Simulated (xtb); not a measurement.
# CH3ClFGaO (SMILES C[O][Ga]([F])[Cl]) at GFN2-xTB

What is the vertical singlet–triplet gap of CH3ClFGaO at GFN2-xTB? 

The calculation is run with xtb 6.7.1.

21 further runs of the same task are left out: 21 set aside as unsound or not needed.

## (1) The system as given

CH3ClFGaO has 8 atoms, charge 0, and is taken as a singlet. SMILES: `C[O][Ga]([F])[Cl]`. Geometry: a GFN2-xTB relaxation, a rough one for these elements and not checked as a minimum. This is one conformer, not always the lowest.

Bond lengths: C1–O2 1.423 Å, O2–Ga3 1.767 Å, Ga3–F4 1.770 Å, Ga3–Cl5 2.066 Å, C1–H6 1.092 Å, C1–H7 1.096 Å, C1–H8 1.093 Å. Angles: C1–O2–Ga3 127.3°, O2–Ga3–F4 112.5°, O2–Ga3–Cl5 123.8°, F4–Ga3–Cl5 123.7°, O2–C1–H6 108.3°, O2–C1–H7 112.4°, O2–C1–H8 108.2°, H6–C1–H7 109.0°, H6–C1–H8 109.9°, H7–C1–H8 109.0°.

## (2) Energy and forces at GFN2-xTB

coord reads:

```
$coord angs
    -0.4344400    -0.5579800     1.1157200  C
    -0.0676400     0.6288600     0.4216900  O
     0.4998900     0.7613800    -1.2463000  Ga
     0.5649000    -0.8059800    -2.0667000  F
     1.0333700     2.5456300    -2.1410900  Cl
     0.2154200    -0.6590800     1.9880400  H
    -0.3373100    -1.4536100     0.4921600  H
    -1.4742000    -0.4592200     1.4364900  H
$end
```

Run with:

```console
$ xtb coord --grad > out.txt
```

Output:

```text
* xtb version 6.7.1
[...]
          :  # basis functions                  35          :
[...]
          :  # electrons                        30          :
[...]
          :  Hamiltonian                  GFN2-xTB          :
[...]
          :  net charge                          0          :
          :  unpaired electrons                  0          :
[...]
   *** convergence criteria satisfied after 13 iterations ***
[...]
         ::                     SUMMARY                     ::
         :::::::::::::::::::::::::::::::::::::::::::::::::::::
         :: total energy             -18.354482079309 Eh    ::
         :: gradient norm              0.000763971878 Eh/a0 ::
         :: HOMO-LUMO gap              3.368257443145 eV    ::
         ::.................................................::
         :: SCC energy               -18.421818783452 Eh    ::
         :: -> isotropic ES            0.051338374754 Eh    ::
         :: -> anisotropic ES         -0.000417119036 Eh    ::
         :: -> anisotropic XC          0.000678788945 Eh    ::
         :: -> dispersion             -0.004207844712 Eh    ::
         :: repulsion energy           0.067336704144 Eh    ::
         :: add. restraining           0.000000000000 Eh    ::
         :: total charge               0.000000000000 e     ::
         :::::::::::::::::::::::::::::::::::::::::::::::::::::
[...]
        15        2.0000           -0.4504191             -12.2565 (HOMO)
        16                         -0.3266379              -8.8883 (LUMO)
[...]
     #   Z          covCN         q      C6AA      α(0)
     1   6 C        3.672     0.036    20.204     6.442
     2   8 O        1.605    -0.273    18.572     5.816
     3  31 Ga       2.293     0.178   214.221    32.823
     4   9 F        0.692    -0.227    11.537     4.010
     5  17 Cl       0.793     0.061    97.253    15.086
     6   1 H        0.924     0.069     2.097     2.264
     7   1 H        0.924     0.087     1.904     2.158
     8   1 H        0.924     0.069     2.095     2.263
[...]
     #   Z sym  total        # sym  WBO       # sym  WBO       # sym  WBO
 ---------------------------------------------------------------------------
     1   6 C    3.931 --     8 H    0.972     6 H    0.972     2 O    0.958
                             7 H    0.951
     2   8 O    2.407 --     3 Ga   1.180     1 C    0.958     5 Cl   0.154
     3  31 Ga   3.729 --     5 Cl   1.336     2 O    1.180     4 F    1.109
     4   9 F    1.324 --     3 Ga   1.109     5 Cl   0.114
     5  17 Cl   1.631 --     3 Ga   1.336     2 O    0.154     4 F    0.114
     6   1 H    0.995 --     1 C    0.972
     7   1 H    0.992 --     1 C    0.951
     8   1 H    0.992 --     1 C    0.972
 ---------------------------------------------------------------------------
[...]
molecular dipole:
                 x           y           z       tot (Debye)
 q only:       -0.170       0.149       0.608
   full:       -0.154       0.143       0.551       1.500
molecular quadrupole (traceless):
[...]
          | TOTAL ENERGY              -18.354482079309 Eh   |
          | GRADIENT NORM               0.000763971878 Eh/α |
          | HOMO-LUMO GAP               3.368257443145 eV   |
           -------------------------------------------------
[...]
```

Standard error:

```text
normal termination of xtb
```

Wall time 0.029 s (1 thread of Intel Xeon Platinum 8488C (Sapphire Rapids), shared host).

## (3) The triplet at the same level

input.inp reads:

```
$chrg 0
$spin 2
$end
```

coord is that of step 2.

Run with:

```console
$ xtb coord --grad --gfn 2 -I input.inp > run.log
```

Output (excerpt; [...] marks lines left out):

```text
* xtb version 6.7.1
[...]
          :  # basis functions                  35          :
[...]
          :  # electrons                        30          :
[...]
          :  Hamiltonian                  GFN2-xTB          :
[...]
          :  net charge                          0          :
          :  unpaired electrons                  2          :
[...]
   *** convergence criteria satisfied after 33 iterations ***
[...]
         ::                     SUMMARY                     ::
         :::::::::::::::::::::::::::::::::::::::::::::::::::::
         :: total energy             -18.207398059710 Eh    ::
         :: gradient norm              0.100479857029 Eh/a0 ::
         :: HOMO-LUMO gap              5.007397949650 eV    ::
         ::.................................................::
         :: SCC energy               -18.274734763854 Eh    ::
         :: -> isotropic ES            0.038944455524 Eh    ::
         :: -> anisotropic ES         -0.003050175721 Eh    ::
         :: -> anisotropic XC         -0.000898870996 Eh    ::
         :: -> dispersion             -0.004104763525 Eh    ::
         :: repulsion energy           0.067336704144 Eh    ::
         :: add. restraining           0.000000000000 Eh    ::
         :: total charge               0.000000000023 e     ::
         :::::::::::::::::::::::::::::::::::::::::::::::::::::
[...]
        16        1.0000           -0.2997929              -8.1578 (HOMO)
        17                         -0.1157744              -3.1504 (LUMO)
[...]
molecular dipole:
                 x           y           z       tot (Debye)
 q only:       -0.399      -0.193       1.179
   full:       -0.539      -0.501       1.482       4.206
molecular quadrupole (traceless):
[...]
          | TOTAL ENERGY              -18.207398059710 Eh   |
          | GRADIENT NORM               0.100479857029 Eh/α |
          | HOMO-LUMO GAP               5.007397949650 eV   |
           -------------------------------------------------
[...]
```

Standard error:

```text
normal termination of xtb
```

Run time: 0.033 s. Hardware: 1 thread of Intel Xeon Platinum 8488C (Sapphire Rapids), shared host.

## (4) Outcome

At GFN2-xTB:

| quantity | value |
| --- | --- |
| singlet: total energy | -18.35448 Eh |
| singlet: dipole moment | 1.50 D |
| singlet: HOMO energy | -12.26 eV |
| singlet: LUMO energy | -8.89 eV |
| singlet: HOMO–LUMO gap | 3.37 eV |
| singlet: dispersion energy | -11.05 kJ/mol |
| singlet: largest force on an atom | 0.023 eV/Å |
| singlet: mean polarisability (D4 model) | 70.9 bohr³ |
| triplet: total energy | -18.20740 Eh |
| triplet: dipole moment | 4.21 D |
| triplet: HOMO energy (partly filled) | -8.16 eV |
| triplet: LUMO energy | -3.15 eV |
| triplet: dispersion energy | -10.78 kJ/mol |
| triplet: largest force on an atom | 3.405 eV/Å |
| triplet: mean polarisability (D4 model) | 70.5 bohr³ |
| vertical energy of the triplet above the singlet | 4.002 eV |

**Reading.** The method runs without spin polarisation, so open shells lack the exchange term that lowers high spin: such gaps come out too high and can have the wrong sign. At this shape the triplet lies 4.00 eV (386 kJ/mol) above the singlet.
